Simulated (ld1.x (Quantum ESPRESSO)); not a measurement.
**Sn: generating and testing a PAW potential**

Do these settings give a usable potential? It is generated, then checked for transferability, scattering, ghosts and hardness.

The numbers are computed with ld1.x (Quantum ESPRESSO) 7.5 (PBE, scalar-relativistic, spin-unpolarised reference atom).

### Step 1. The design

Typed settings, in words:

| Item | Value |
| --- | --- |
| element | tin (Sn, Z = 50) |
| type | PAW |
| frozen core | [Ar] 3d10 |
| valence charge | 22 |
| reference configuration | 4s2 4p6 4d10 5s2 5p2 |
| partial waves | 4s (bound): rcut 1.10, rcutus 1.40 bohr; 5s (bound): rcut 1.10, rcutus 1.40 bohr; 4p (bound): rcut 1.35, rcutus 1.65 bohr; 5p (bound): rcut 1.35, rcutus 1.65 bohr; 4d (bound): rcut 1.25, rcutus 1.75 bohr; 4d channel at -1.55 Ry: rcut 1.25, rcutus 1.75 bohr |
| local potential | all-electron potential smoothed inside 1.05 bohr (lloc = -2) |
| core correction | Bessel-smoothed model core inside 0.80 bohr |
| augmentation charge | BG, radius 1.05 bohr |

The outer shells as boxes (Hund's rule for the drawing; the calculation is spin-unpolarised):

```
[Ar] core
3d [↑↓][↑↓][↑↓][↑↓][↑↓]
4s [↑↓]
4p [↑↓][↑↓][↑↓]
4d [↑↓][↑↓][↑↓][↑↓][↑↓]
5s [↑↓]
5p [↑ ][↑ ][  ]
```

An earlier all-electron run gives the scale for the radii.

All-electron outer shells of the reference configuration (PBE, scalar-relativistic, ld1.x):

```tsv
shell	level (eV)	outermost node (bohr)	outermost maximum (bohr)
3p	-698.81	0.14	0.30
3d	-473.43	–	0.25
4s	-133.93	0.40	0.74
4p	-89.70	0.41	0.79
4d	-25.84	0.39	0.88
5s	-10.55	0.98	2.01
5p	-3.69	1.09	2.55
```

### Step 2. The generation run

File Sn.in:

```
 &input
   title='Sn', zed=50., rel=1, dft='PBE', iswitch=3,
   config='[Kr] 4d10 5s2 5p2',
   nld=3, rlderiv=1.90, eminld=-12.0, emaxld=5.0, deld=0.04
 /
 &inputp
   pseudotype=3, lpaw=.true., tm=.true., lloc=-2, rcloc=1.05,
   nlcc=.true., new_core_ps=.true., rcore=0.80,
   which_augfun='BG', rmatch_augfun=1.05,
   file_pseudopw='Sn.UPF', file_wfcaegen='ae.wfc', file_wfcncgen='nc.wfc', file_beta='beta', file_chi='chi', file_wfcusgen='us.wfc'
 /
6
4S  1  0   2.00   0.00  1.10  1.40  0.0
5S  2  0   2.00   0.00  1.10  1.40  0.0
4P  2  1   6.00   0.00  1.35  1.65  0.0
5P  3  1   2.00   0.00  1.35  1.65  0.0
4D  3  2  10.00   0.00  1.25  1.75  0.0
4D  3  2   0.00  -1.55  1.25  1.75  0.0
 &test
   configts(1)='4s2 4p6 4d10 5s2 5p2'
 /
```

Command:

```sh
ld1.x < Sn.in > Sn.out
```

What the program wrote to Sn.out (without the banner and most projector matrices):

```text
     Program LD1 v.7.5
     --------------------------- All-electron run ----------------------------

     Sn
     scalar relativistic calculation

     atomic number is 50.00
     dft =PBE   lsd =0 sic =0 latt =0  beta=0.20 tr2=1.0E-14
     Exchange-correlation= PBE
                           (   1   4   3   4   0   0   0)
     mesh =1243 r(mesh) = 100.78374 a.u. xmin = -7.00 dx = 0.01250
     1 Ry =  13.60569312 eV, c = 137.03599908

     n l     nl                  e(Ry)          e(Ha)          e(eV)
     1 0     1S 1( 2.00)     -2132.5094     -1066.2547    -29014.2686
     2 0     2S 1( 2.00)      -321.9321      -160.9660     -4380.1088
     2 1     2P 1( 6.00)      -288.9932      -144.4966     -3931.9523
     3 0     3S 1( 2.00)       -62.1247       -31.0624      -845.2497
     3 1     3P 1( 6.00)       -51.3616       -25.6808      -698.8107
     4 0     4S 1( 2.00)        -9.8437        -4.9218      -133.9301
     4 1     4P 1( 6.00)        -6.5928        -3.2964       -89.7001
     3 2     3D 1(10.00)       -34.7961       -17.3980      -473.4246
     4 2     4D 1(10.00)        -1.8991        -0.9496       -25.8391
     5 0     5S 1( 2.00)        -0.7753        -0.3877       -10.5488
     5 1     5P 1( 2.00)        -0.2715        -0.1358        -3.6941

     final scf error:  8.2E-15 reached in  31 iterations

     Etot =  -12354.410875 Ry,   -6177.205437 Ha, -168090.323077 eV

     Ekin =   12899.149735 Ry,    6449.574868 Ha,  175501.872843 eV
     Encl =  -29875.374000 Ry,  -14937.687000 Ha, -406475.170578 eV
     Eh   =    4951.344976 Ry,    2475.672488 Ha,   67366.480290 eV
     Exc  =    -329.531586 Ry,    -164.765793 Ha,   -4483.505633 eV

     normalization and overlap integrals

     s(1S/1S) =  1.000000  <r> =   0.0291  <r2> =    0.0011  r(max) =   0.0188
     s(2S/2S) =  1.000000  <r> =   0.1255  <r2> =    0.0186  r(max) =   0.1054
     s(2P/2P) =  1.000000  <r> =   0.1096  <r2> =    0.0147  r(max) =   0.0853
     s(3S/3S) =  1.000000  <r> =   0.3393  <r2> =    0.1317  r(max) =   0.3090
     s(3P/3P) =  1.000000  <r> =   0.3377  <r2> =    0.1323  r(max) =   0.3013
     s(4S/4S) =  1.000000  <r> =   0.8186  <r2> =    0.7582  r(max) =   0.7412
     s(4P/4P) =  1.000000  <r> =   0.8859  <r2> =    0.8969  r(max) =   0.7890
     s(3D/3D) =  1.000000  <r> =   0.3146  <r2> =    0.1175  r(max) =   0.2498
     s(4D/4D) =  1.000000  <r> =   1.0991  <r2> =    1.4383  r(max) =   0.8829
     s(5S/5S) =  1.000000  <r> =   2.3966  <r2> =    6.5684  r(max) =   2.0147
     s(5P/5P) =  1.000000  <r> =   3.2510  <r2> =   12.4120  r(max) =   2.5548

     ------------------------ End of All-electron run ------------------------

     --------------------- Generating PAW atomic setup --------------------

      Generating local potential from pseudized AE potential:
      Matching radius rcloc =   1.0500
      Enforcing V''(0)=0 (lloc=-2)

      Local pseudo, rcloc= 1.039 Estimated cut-off energy=    29.30 Ry

      Computing core charge for nlcc:

       r > 0.81 : true rho core
      Core charge pseudized with two Bessel functions
      Integrated core pseudo-charge :   3.88
      Wfc-us  4S rcutus= 1.402  Estimated cut-off energy=    28.58 Ry
      Wfc-us  5S rcutus= 1.402  Estimated cut-off energy=    58.09 Ry
      Wfc-us  4P rcutus= 1.670  Estimated cut-off energy=    31.69 Ry
      Wfc-us  5P rcutus= 1.670  Estimated cut-off energy=    59.41 Ry
      Wfc-us  4D rcutus= 1.756  Estimated cut-off energy=    38.93 Ry
      Wfc-us  4D rcutus= 1.756  Estimated cut-off energy=    43.20 Ry

     Required augmentation: BG   radius:    1.050000
     Message from routine us2paw:
     WARNING: using Bloechl style augmentation functions is not a good idea, as analytical overlap are not implemented in pwscf: use BESSEL or GAUSS instead.
     Message from routine us2paw:
     WARNING: using Bloechl style augmentation functions is not a good idea, as analytical overlap are not implemented in pwscf: use BESSEL or GAUSS instead.
     Message from routine us2paw:
     WARNING: using Bloechl style augmentation functions is not a good idea, as analytical overlap are not implemented in pwscf: use BESSEL or GAUSS instead.
     Message from routine us2paw:
     WARNING: using Bloechl style augmentation functions is not a good idea, as analytical overlap are not implemented in pwscf: use BESSEL or GAUSS instead.
     [... 1 repeated line left out ...]
     WARNING: using Bloechl style augmentation functions is not a good idea, as analytical overlap are not implemented in pwscf: use BESSEL or GAUSS instead.
     [... 1 repeated line left out ...]
     WARNING: using Bloechl style augmentation functions is not a good idea, as analytical overlap are not implemented in pwscf: use BESSEL or GAUSS instead.
     [... 1 repeated line left out ...]
     WARNING: using Bloechl style augmentation functions is not a good idea, as analytical overlap are not implemented in pwscf: use BESSEL or GAUSS instead.
     [... 1 repeated line left out ...]
     WARNING: using Bloechl style augmentation functions is not a good idea, as analytical overlap are not implemented in pwscf: use BESSEL or GAUSS instead.
     [... 1 repeated line left out ...]
     WARNING: using Bloechl style augmentation functions is not a good idea, as analytical overlap are not implemented in pwscf: use BESSEL or GAUSS instead.
     [... 1 repeated line left out ...]
     WARNING: using Bloechl style augmentation functions is not a good idea, as analytical overlap are not implemented in pwscf: use BESSEL or GAUSS instead.
     [... 1 repeated line left out ...]
     WARNING: using Bloechl style augmentation functions is not a good idea, as analytical overlap are not implemented in pwscf: use BESSEL or GAUSS instead.
     [... 1 repeated line left out ...]
     WARNING: using Bloechl style augmentation functions is not a good idea, as analytical overlap are not implemented in pwscf: use BESSEL or GAUSS instead.
     [... 1 repeated line left out ...]
     WARNING: using Bloechl style augmentation functions is not a good idea, as analytical overlap are not implemented in pwscf: use BESSEL or GAUSS instead.
     [... 1 repeated line left out ...]
     WARNING: using Bloechl style augmentation functions is not a good idea, as analytical overlap are not implemented in pwscf: use BESSEL or GAUSS instead.
     [... 1 repeated line left out ...]
     WARNING: using Bloechl style augmentation functions is not a good idea, as analytical overlap are not implemented in pwscf: use BESSEL or GAUSS instead.
     [... 1 repeated line left out ...]
     WARNING: using Bloechl style augmentation functions is not a good idea, as analytical overlap are not implemented in pwscf: use BESSEL or GAUSS instead.
     [... 1 repeated line left out ...]
     WARNING: using Bloechl style augmentation functions is not a good idea, as analytical overlap are not implemented in pwscf: use BESSEL or GAUSS instead.
     [... 1 repeated line left out ...]
     WARNING: using Bloechl style augmentation functions is not a good idea, as analytical overlap are not implemented in pwscf: use BESSEL or GAUSS instead.
     [... 1 repeated line left out ...]
     WARNING: using Bloechl style augmentation functions is not a good idea, as analytical overlap are not implemented in pwscf: use BESSEL or GAUSS instead.
     [... 1 repeated line left out ...]
     WARNING: using Bloechl style augmentation functions is not a good idea, as analytical overlap are not implemented in pwscf: use BESSEL or GAUSS instead.
     [... 1 repeated line left out ...]
     WARNING: using Bloechl style augmentation functions is not a good idea, as analytical overlap are not implemented in pwscf: use BESSEL or GAUSS instead.
     [... 1 repeated line left out ...]
     WARNING: using Bloechl style augmentation functions is not a good idea, as analytical overlap are not implemented in pwscf: use BESSEL or GAUSS instead.
     [... 1 repeated line left out ...]
     WARNING: using Bloechl style augmentation functions is not a good idea, as analytical overlap are not implemented in pwscf: use BESSEL or GAUSS instead.
     [... 1 repeated line left out ...]
     WARNING: using Bloechl style augmentation functions is not a good idea, as analytical overlap are not implemented in pwscf: use BESSEL or GAUSS instead.
     [... 1 repeated line left out ...]
     WARNING: using Bloechl style augmentation functions is not a good idea, as analytical overlap are not implemented in pwscf: use BESSEL or GAUSS instead.
     [... 1 repeated line left out ...]
     WARNING: using Bloechl style augmentation functions is not a good idea, as analytical overlap are not implemented in pwscf: use BESSEL or GAUSS instead.
     [... 1 repeated line left out ...]
     WARNING: using Bloechl style augmentation functions is not a good idea, as analytical overlap are not implemented in pwscf: use BESSEL or GAUSS instead.
     Gaussians generated with zeta:    28.698980

     Estimated PAW energy = -713.792795 Ryd

     The PAW screened D coefficients
    12.02726     7.95574     0.00000     0.00000     0.00000     0.00000
     7.95574     4.07754     0.00000     0.00000     0.00000     0.00000
     0.00000     0.00000    -2.61443     2.53184     0.00000     0.00000
     0.00000     0.00000     2.53184     1.70446     0.00000     0.00000
     0.00000     0.00000     0.00000     0.00000    -1.35893    -0.70042
     0.00000     0.00000     0.00000     0.00000    -0.70042    -0.36009

     The PAW descreened D coefficients (US)
    -4.47847    -7.76540     0.00000     0.00000     0.00000     0.00000
    -7.76540    -6.34306     0.00000     0.00000     0.00000     0.00000
     0.00000     0.00000    21.58119    -8.61409     0.00000     0.00000
     0.00000     0.00000    -8.61409   -13.67861     0.00000     0.00000
     0.00000     0.00000     0.00000     0.00000    22.39136    12.30617
     0.00000     0.00000     0.00000     0.00000    12.30617     6.76506

     ------------------- End of pseudopotential generation -------------------

     [... the all-electron block is printed once more ...]


     Computing logarithmic derivative in   1.90455
     Computing logarithmic derivative in   1.90455
     Computing the partial wave expansion
     R is outside the sphere for l=    0 j= 0.00
     R is outside the sphere for l=    0 j= 0.00
     R is outside the sphere for l=    1 j= 0.00
     R is outside the sphere for l=    1 j= 0.00
     R is outside the sphere for l=    2 j= 0.00
     R is outside the sphere for l=    2 j= 0.00

     ---------------------- Testing the pseudopotential ----------------------

     Sn
     scalar relativistic calculation

     atomic number is 50.00   valence charge is 22.00
     dft = SLA  PW   PBX  PBC   lsd =0 sic =0 latt =0  beta=0.20 tr2=1.0E-14
     mesh =1243 r(mesh) = 100.78374 xmin = -7.00 dx = 0.01250

     n l     nl             e AE (Ry)        e PS (Ry)    De AE-PS (Ry)
     1 0     4S   1( 2.00)       -9.84368       -9.84360       -0.00008
     2 1     4P   1( 6.00)       -6.59284       -6.59293        0.00010
     3 2     4D   1(10.00)       -1.89914       -1.89925        0.00010
     2 0     5S   1( 2.00)       -0.77532       -0.77532       -0.00001
     3 1     5P   1( 2.00)       -0.27151       -0.27147       -0.00004

     eps = 7.0E-15  iter = 15

     Etot =  -12354.410875 Ry,   -6177.205437 Ha, -168090.323077 eV
     Etotps =  -713.792773 Ry,    -356.896386 Ha,   -9711.645418 eV

     Ekin =     559.391312 Ry,     279.695656 Ha,    7610.906521 eV
     Encl =   -1303.908466 Ry,    -651.954233 Ha,  -17740.578455 eV
     Ehrt =     360.255634 Ry,     180.127817 Ha,    4901.527608 eV
     Ecxc =    -329.531252 Ry,    -164.765626 Ha,   -4483.501092 eV
     (Ecc =      -9.955439 Ry,      -4.977720 Ha,    -135.450652 eV)

     ---------------------- End of pseudopotential test ----------------------
```

It took 1.5 s on 1 thread of Neoverse-V2, shared host. This counts the later configuration tests of the new file too.

All-electron and pseudo partial waves u(r) = r·R(r), from the program's wave files:

```csv
r (bohr),4s AE,4s PS
0.088,0.4778,0.3264
0.175,-0.3227,0.6307
0.262,-0.7306,0.9000
0.350,-0.3698,1.1228
0.438,0.2561,1.2858
0.525,0.7923,1.3833
0.612,1.1326,1.4179
0.700,1.2829,1.3937
0.788,1.2875,1.3192
0.875,1.2023,1.2078
0.962,1.0710,1.0722
1.050,0.9215,0.9238
1.138,0.7738,0.7765
1.225,0.6396,0.6411
1.312,0.5217,0.5220
1.400,0.4199,0.4199
1.487,0.3360,0.3360
1.575,0.2664,0.2664
1.662,0.2106,0.2106
1.750,0.1653,0.1653
1.838,0.1293,0.1293
1.925,0.1010,0.1010
2.012,0.0788,0.0788
2.100,0.0611,0.0611
2.188,0.0473,0.0473
2.275,0.0367,0.0367
```

### Step 3. Configuration tests

File Sn.test.in:

```
 &input
   title='Sn', zed=50., rel=1, dft='PBE', iswitch=2,
   config='[Kr] 4d10 5s2 5p2'
 /
 &test
   file_pseudo='Sn.UPF', nconf=8,
   configts(1)='4s2 4p6 4d10 5s2 5p2',
   configts(2)='4s2 4p6 4d10 5s2 5p1',
   configts(3)='4s2 4p6 4d10 5s2 5p0',
   configts(4)='4s2 4p6 4d10 5s1 5p0',
   configts(5)='4s2 4p6 4d10 5s2 5p2.3',
   configts(6)='4s2 4p6 4d10 5s1 5p2',
   configts(7)='4s2 4p6 4d10 5s2 5p1.5',
   configts(8)='4s2 4p6 4d10 5s1 5p3'
 /
```

Command:

```sh
ld1.x < Sn.test.in > Sn.test.out
```

Sn.test.out, the pseudopotential blocks:

```text
     ---------------------- Testing the pseudopotential ----------------------

     Sn
     scalar relativistic calculation

     atomic number is 50.00   valence charge is 22.00
     dft =SLA  PW   PBX  PBC   lsd =0 sic =0 latt =0  beta=0.20 tr2=1.0E-14
     mesh =1243 r(mesh) = 100.78374 xmin = -7.00 dx = 0.01250

     n l     nl             e AE (Ry)        e PS (Ry)    De AE-PS (Ry)
     1 0     4S   1( 2.00)       -9.84368       -9.84360       -0.00008
     2 1     4P   1( 6.00)       -6.59284       -6.59293        0.00010
     3 2     4D   1(10.00)       -1.89914       -1.89925        0.00010
     2 0     5S   1( 2.00)       -0.77532       -0.77532       -0.00001
     3 1     5P   1( 2.00)       -0.27151       -0.27147       -0.00004

     eps = 7.4E-15  iter = 15

     Etot =  -12354.410875 Ry,   -6177.205437 Ha, -168090.323077 eV
     Etotps =  -713.792773 Ry,    -356.896386 Ha,   -9711.645418 eV

     Ekin =     559.391312 Ry,     279.695656 Ha,    7610.906521 eV
     Encl =   -1303.908467 Ry,    -651.954233 Ha,  -17740.578456 eV
     Ehrt =     360.255634 Ry,     180.127817 Ha,    4901.527609 eV
     Ecxc =    -329.531252 Ry,    -164.765626 Ha,   -4483.501092 eV
     (Ecc =      -9.955439 Ry,      -4.977720 Ha,    -135.450652 eV)

     ---------------------- End of pseudopotential test ----------------------
```

7 tests gave no usable energy difference (4s2 4p6 4d10 5s2 5p1; 4s2 4p6 4d10 5s2 5p0; 4s2 4p6 4d10 5s1 5p0; 4s2 4p6 4d10 5s2 5p2.3; others); the test run stopped with "negative rho".

### Step 4. Does it scatter like the atom?

Taken from the files of the generation run. The phase is arctan(r·u′/u) with u = r·R, unwrapped, with energies in Ry. A pole is an energy at which the radial function vanishes at the test radius. The pseudo phase is shifted by a multiple of π to meet the all-electron one at the reference energy. Levels narrower than the energy grid can be missing from the poles. Left out: p, where the overlap operator is not positive , so their phases aren't trusted. The last column is the largest difference on the grid between −1 and +1 Ry.

| channel | radius (bohr) | reference (Ry) | poles AE | poles PS | window around the reference with phases within 0.05 rad (Ry) | largest difference near zero (rad) |
| --- | --- | --- | --- | --- | --- | --- |
| s | 1.91 | -0.78 | -9.77, 4.83 | -9.77, 4.64 | the whole range | 0.002 |
| d | 1.91 | -1.90 | -1.35 | -1.35 | the whole range | 0.001 |

Phases (rad) along the scan:

```csv
E (Ry),s AE,s PS,d AE,d PS
-12.00,1.394,1.394,1.415,1.415
-11.52,1.386,1.386,1.412,1.412
-11.04,1.375,1.375,1.408,1.408
-10.56,1.354,1.354,1.404,1.404
-10.08,1.240,1.240,1.400,1.400
-9.60,-1.678,-1.678,1.395,1.395
-9.12,-1.734,-1.734,1.390,1.390
-8.64,-1.753,-1.753,1.385,1.385
-8.16,-1.766,-1.766,1.378,1.378
-7.68,-1.777,-1.777,1.371,1.371
-7.20,-1.789,-1.789,1.364,1.364
-6.72,-1.801,-1.801,1.355,1.355
-6.24,-1.814,-1.815,1.344,1.344
-5.76,-1.830,-1.830,1.332,1.332
-5.28,-1.847,-1.847,1.316,1.316
-4.80,-1.868,-1.868,1.297,1.297
-4.32,-1.893,-1.893,1.271,1.271
-3.84,-1.924,-1.925,1.233,1.233
-3.36,-1.965,-1.965,1.170,1.169
-2.88,-2.018,-2.019,1.032,1.032
-2.40,-2.094,-2.094,0.490,0.489
-1.92,-2.206,-2.207,-1.143,-1.144
-1.44,-2.387,-2.387,-1.541,-1.541
-0.96,-2.695,-2.695,-1.664,-1.664
-0.48,-3.183,-3.183,-1.733,-1.733
0.00,-3.708,-3.708,-1.785,-1.785
0.48,-4.067,-4.069,-1.833,-1.833
0.96,-4.278,-4.280,-1.884,-1.884
1.44,-4.407,-4.410,-1.944,-1.945
1.92,-4.493,-4.496,-2.023,-2.024
2.40,-4.553,-4.557,-2.135,-2.136
2.88,-4.599,-4.603,-2.308,-2.310
3.36,-4.635,-4.639,-2.598,-2.600
3.84,-4.664,-4.670,-3.063,-3.064
4.32,-4.689,-4.696,-3.598,-3.596
4.80,-4.711,-4.720,-3.983,-3.980
```

### Step 5. Plane-wave convergence, by spherical Bessel functions

This step uses the generator's waves and projectors in a separate script. Basis: spherical Bessel functions vanishing at 20 bohr, q² up to the cutoff; potential fixed at the reference.

No cutoffs are read. The overlap operator is not positive in p (lowest eigenvalue -0.146), so the test is not defined there. The ghost test is not conclusive.

### Step 6. Outcome

| quantity | value |
| --- | --- |
| cutoffs | not determined |
| bound ghosts | not determined |
| configuration tests | no usable energy difference |
| largest phase difference near zero energy, channels read | 0.002 rad |
| lowest eigenvalue of the overlap (Bessel basis) | -0.146 (p) |

In words: The overlap operator is not positive definite in p, so a plane-wave run would break down once the basis is large enough. The test run broke off, so later configurations gave nothing; no test gave an energy difference. No cutoffs are read. Ghosts could not be judged. Near zero energy the phases of the channels with partial waves that could be evaluated agree within 0.002 rad. These are tests on the free atom; a crystal test is still owed.
